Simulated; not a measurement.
# BeZn2O3: what a guessed cell relaxes into, part 3 of 3

Where does this trial cell of BeZn2O3 go when cell and atoms are let free?

DFT PBE, scalar-relativistic, plane waves, PAW. Earlier steps stand in the parts before.

**5. Changing settings: mp_grid.grid [6, 6, 6], scf.algorithm direct_min**

Contents of input.yaml:

```yaml
crystal:
  lattice:
    - [-1.5054055085, 1.5054055085, 5.9919225303]
    - [1.5054055085, -1.5054055085, 5.9919225303]
    - [1.5054055085, 1.5054055085, -5.9919225303]
  atoms:
    - { symbol: Be, position: [0.5, 0.5, 0.0] }
    - { symbol: Zn, position: [0.8360051711, 0.8360051711, 0.0] }
    - { symbol: Zn, position: [0.1639948289, 0.1639948289, 0.0] }
    - { symbol: O, position: [0.0, 0.0, 0.0] }
    - { symbol: O, position: [0.6511034696, 0.6511034696, 0.0] }
    - { symbol: O, position: [0.3488965304, 0.3488965304, 0.0] }
basis:
  ecutwfc: 420
kpoints:
  mp_grid: { grid: [6, 6, 6] }
hamiltonian:
  xc: pbe
scf:
  occupations: { method: gaussian, width: 0.02 }
  algorithm: direct_min
output:
  forces: true
  eigenvalues: true
  stress: true
```

Command:

```bash
$ dft run input.yaml --threads 1 --pin off --max-ram 2560MiB --backend cpu --events-out ev --progress --plain --runs-dir out
```

The log of the run:

```text
Warning: RAYON_NUM_THREADS=1 ignored (pool sized by the plan → 1); use --threads N
basis.fft_grid_basis auto: the FFT boxes are laid along the combinations [[1, 0, 1], [0, 1, 1], [0, 0, 1]] of the cell's own vectors, 3.011, 3.011 and 6.359 Å long. The dense box has 24×24×45 points. Along the cell's own vectors, as sized, it would have 45×45×45, 3.52 times as many. Of the 16 symmetry operations that the crystal satisfies within crystal.symmetry.tolerance (time reversal apart; of a slab, those that keep its plane) the dense box along the cell's own vectors carries 16, and the one as laid loses 12 of those. basis.fft_grid_basis: typed keeps the cell's own vectors: state it where this run's energies or levels are differenced outside the engine with another run's, or held beside a run that keeps those vectors.
Engine: dft, x86_64-unknown-linux-gnu
Pseudopotentials: kind: paw
Pseudopotential: Be, paw, valence charge 2, recommended cutoff 420 eV (normal), Be.paw
Pseudopotential: Zn, paw, valence charge 12, recommended cutoff 420 eV (normal), Zn.paw
Pseudopotential: O, paw, valence charge 6, recommended cutoff 420 eV (normal), O.paw
Functional definition: PBE
  parameter kappa = 0.804
  parameter beta = 0.06672455060314922
  exchange = pbe_x(kappa = kappa, mu = beta*pi^2/3)
  correlation = pbe_c(beta = beta)
Crystal: 6 atoms, lattice volume = 54.317 Å³
Basis set: ecut = 420 eV, 1049 PW (Γ), FFT grids on a1+a3, a2+a3, a3, exchange–correlation on 48×48×90 points (8 copies of the dense FFT grid, shifted against one another)
Bands: 28, of which v1, the nominal top of the filled ones, is band 22 counted from 1 (21 counted from 0)
Symmetry: 16 space group operations
Space group: I4/mmm (ITA 139), of the structure as read, at distance tolerance 3.8e-5 Å
k-points: 30 of 216
Non-local potential: Be, projectors of the file, l = 0: 2, l = 1: 2, l = 2: 1
Non-local potential: Zn, projectors of the file, l = 0: 2, l = 1: 2, l = 2: 3, l = 3: 1
Non-local potential: O, projectors of the file, l = 0: 2, l = 1: 2, l = 2: 1
PAW form: soft (Blöchl's): semilocal exchange-correlation on the pseudo side does not see the compensation charge
PAW one-centre angular grid: Be, 110 points (default); XC on 64 Gauss nodes
PAW one-centre angular grid: Zn, 590 points (default); XC on 64 Gauss nodes
PAW one-centre angular grid: O, 110 points (default); XC on 64 Gauss nodes
Initial density: superposition of atomic densities (neutral atoms: chi_scale 0, normalization atom), corrected by the library's trained network
Initial wavefunctions: pseudopotential atomic-orbital guess
Functional: x = pbe(κ = 0.804, μ = 0.2195149727645171), c = pbe(β = 0.06672455060314922)
SCF iter   1: F=—  HF=-8434.247001 eV  |F-HF|=—  |Δ(HF+E_count)|=         —  Δρ=2.74e-3  dr2=9.94e-3  ethr=1.77e-3  ⟨swp⟩=9.8  Hψ=3975  notcnv=2
preconditioner: auto → Resta (q_TF=auto, 2.634 Å⁻¹)  ε∞=6.8  [insulator: Δε(μ)=1.568 eV  Ē_g=13.867 eV  σ=0.020 eV  W_gap=1.00  n_scr=20 (ndim 8)  ℏωp=33.4 eV  f_vac=0.000  D(μ)=0.00/eV (n_scr^D=0)  ε∞_Penn≈6.8]
SCF iter   2: F=—  HF=-8434.246341 eV  |F-HF|=—  |Δ(HF+E_count)|=   6.60e-4  Δρ=2.64e-3  dr2=4.75e-3  ethr=2.26e-5  ⟨swp⟩=5.6  Hψ=2824  notcnv=0  defer=18
iter 3 solved again at ethr=5.00e-7 eV; its pass at ethr=1.08e-5 eV (dr2=2.20e-4 eV) is discarded
SCF iter   3: F=—  HF=-8434.244582 eV  |F-HF|=—  |Δ(HF+E_count)|=   1.76e-3  Δρ=7.51e-4  dr2=2.32e-4  ethr=5.00e-7  ⟨swp⟩=3.2  Hψ=3655  notcnv=0  defer=2
SCF iter   4: F=—  HF=-8434.244507 eV  |F-HF|=—  |Δ(HF+E_count)|=   7.51e-5  Δρ=1.61e-4  dr2=1.02e-5  ethr=5.00e-7  ⟨swp⟩=2.1  Hψ=1516  notcnv=0  defer=1
SCF iter   5: F=—  HF=-8434.244504 eV  |F-HF|=—  |Δ(HF+E_count)|=   2.90e-6  Δρ=2.29e-5  dr2=2.07e-7  ethr=2.31e-8  ⟨swp⟩=3.2  Hψ=1787  notcnv=0  defer=1
SCF iter   6: F=—  HF=-8434.244504 eV  |F-HF|=—  |Δ(HF+E_count)|=   9.36e-8  Δρ=1.20e-5  dr2=5.19e-8  ethr=4.70e-10  ⟨swp⟩=4.0  Hψ=2230  notcnv=0  defer=1
SCF iter   7: F=-8434.244504 eV  HF=-8434.244504 eV  |F-HF|=1.22e-8  |Δ(HF+E_count)|=   1.65e-8  Δρ=4.24e-6  dr2=5.75e-9  ethr=1.18e-10  ⟨swp⟩=3.5  Hψ=2028  notcnv=0  defer=1
SCF 1 converged in 7 iterations: F = -8434.244504 eV  dr2 = 5.75e-9
  Residual-converged pass: ⟨swp⟩=2.3  Hψ=1510  notcnv=0  max |occ|·‖R‖ = 6.7e-6 eV (tolerance 6.7e-6 eV)  dr2=5.58e-9  dr2_onsite=7.65e-9  max |Δocc| = 0.0e0
SCF converged after 7 iterations
Stability not checked: this state was not tested for a lower state beside it, because a direct minimisation reached the state, and no test of it is asked (direct_minimisation; see scf.lower_state_search)
Free energy (F): -8434.244504 eV
Harris-Foulkes:  -8434.244504 eV  (|F-HF|=1.22e-8)
Internal energy: -8434.244504 eV  (E = F + TS)
E sigma→0 (E₀):  -8434.244504 eV
Fermi energy:    10.002891 eV
--- Per-component energies (eV) ---
  E_band       = 146.342965
  E_kinetic    = 806.893091
  E_local      = -4138.245481  (includes V_loc(G=0)·N_el)
  E_nonlocal   = 1391.230398
  E_hartree    = 1707.562530
  E_xc         = -513.277221
  E_vxc        = -404.896668  (∫ρ·V_xc dr)
  E_paw        = -4202.051728  (= ΣΔE_a)
  E_vpaw       = -923.764630  (= ΣTr[D̂ρ^β])
  E_aug_tail   = 0.006521  (compensation charges beyond the density's cutoff)
  E_ewald      = -3486.362614
  E_smearing   = -0.000000  (= −TS)
  E_closure    = 0.000000  (closes the sum)
  Σ components = -8434.244504   (vs F -8434.244504, Δ=0.00e0)
--- Forces (eV/Å), atoms counted from 1 ---
  atom   1  Be     0.00000000    -0.00000000     0.00000000
  atom   2  Zn     0.00000000    -0.00000000    -0.00183234
  atom   3  Zn    -0.00000000     0.00000000     0.00183234
  atom   4  O      0.00000000     0.00000000    -0.00000000
  atom   5  O     -0.00000000     0.00000000    -0.00247357
  atom   6  O      0.00000000     0.00000000     0.00247357
  max |Σ_I F_I| component: 1.29e-18 eV/Å
--- Stress (GPa, compression-positive) ---
       -0.000706      -0.000000      -0.000000
       -0.000000      -0.000706      -0.000000
       -0.000000      -0.000000      -0.045388
  P = ⅓ Tr σ = -0.0156 GPa (-0.156 kbar)
--- Band table (eV; the first three rows and the last of 30) ---
  k-point 0: bands = ["-9.6859", "-8.7452", "-7.6486", "2.6410", "3.3068", "3.8314", "4.0816", "4.2861", "4.2861", "4.3077", "4.3077", "4.4420", "4.5668", "4.9911", "6.4912", "6.5931", "6.5931", "6.7941", "6.7941", "7.3443", "8.3008", "8.3008", "10.7942", "14.9403", "16.3399", "19.3948", "20.3677", "21.1735"]
  k-point 1: bands = ["-9.2929", "-8.5487", "-7.5953", "2.7109", "2.7902", "3.5937", "3.5957", "3.7069", "3.7657", "4.2506", "4.3969", "4.3982", "4.6212", "5.2395", "5.6636", "6.3087", "6.4075", "6.8886", "7.0040", "7.7023", "7.9929", "8.6263", "12.8743", "16.1890", "16.5373", "19.3163", "19.5137", "19.5444"]
  k-point 2: bands = ["-8.5035", "-8.2730", "-7.4957", "2.8898", "2.9275", "3.0296", "3.2766", "3.4615", "3.6636", "4.1459", "4.5452", "4.5753", "4.6489", "5.2607", "5.4672", "5.6645", "5.7315", "5.8535", "6.3688", "7.3537", "8.0090", "8.5273", "14.3850", "15.9998", "17.0997", "18.6925", "18.7612", "19.0698"]
  k-point 29: bands = ["-9.2963", "-9.2792", "-7.5219", "3.1417", "3.4664", "3.8250", "4.0881", "4.1634", "4.1634", "4.3846", "4.4428", "4.5212", "4.5212", "4.5658", "6.0844", "6.0844", "6.4897", "6.7796", "7.2522", "7.2522", "8.2821", "8.2821", "12.5944", "13.2862", "15.5760", "19.8639", "21.0950", "21.2270"]
```

It took 11 s on 1 thread of AMD EPYC 7R43 (Zen 3), shared host; peak memory 0.44 GiB.

```tsv
run	ending	energy change	pressure (GPa)	gap (eV)	force (eV/Å)	cycles	time
step 4	converged	0	0.0	1.57	0.00	-	1.9 min
variant	converged	+0.2 meV/atom	0.0	1.58	0.00	7	11 s
```

Changing the k-point mesh and solver hardly moves the energy: +0.2 meV/atom.

**6. Summary of results**

The summary covers parts 1 to 3. Changes of volume or cell count from the first structure of part 1.

| quantity | value |
| --- | --- |
| symmetry at the end (tolerance 0.02 Å) | space group I4/mmm (No. 139) |
| conventional cell | a = 3.011 Å, b = 3.011 Å, c = 11.984 Å, α = 90.00°, β = 90.00°, γ = 90.00° |
| volume | 9.05 Å³/atom |
| energy over the elements (uncorrected; H, N, O, F and Cl as molecules) | -1.42 eV/atom |
| gap on the mesh | 1.57 eV |

The space group I4/mmm (No. 139) is kept, and the volume per atom shrinks by 14.8 % from the first guess. It lies below the elements, which doesn't yet make it stable: competing phases were not computed in this session. No finished test with a distortion of lower symmetry is shown, so the end may be a saddle point.
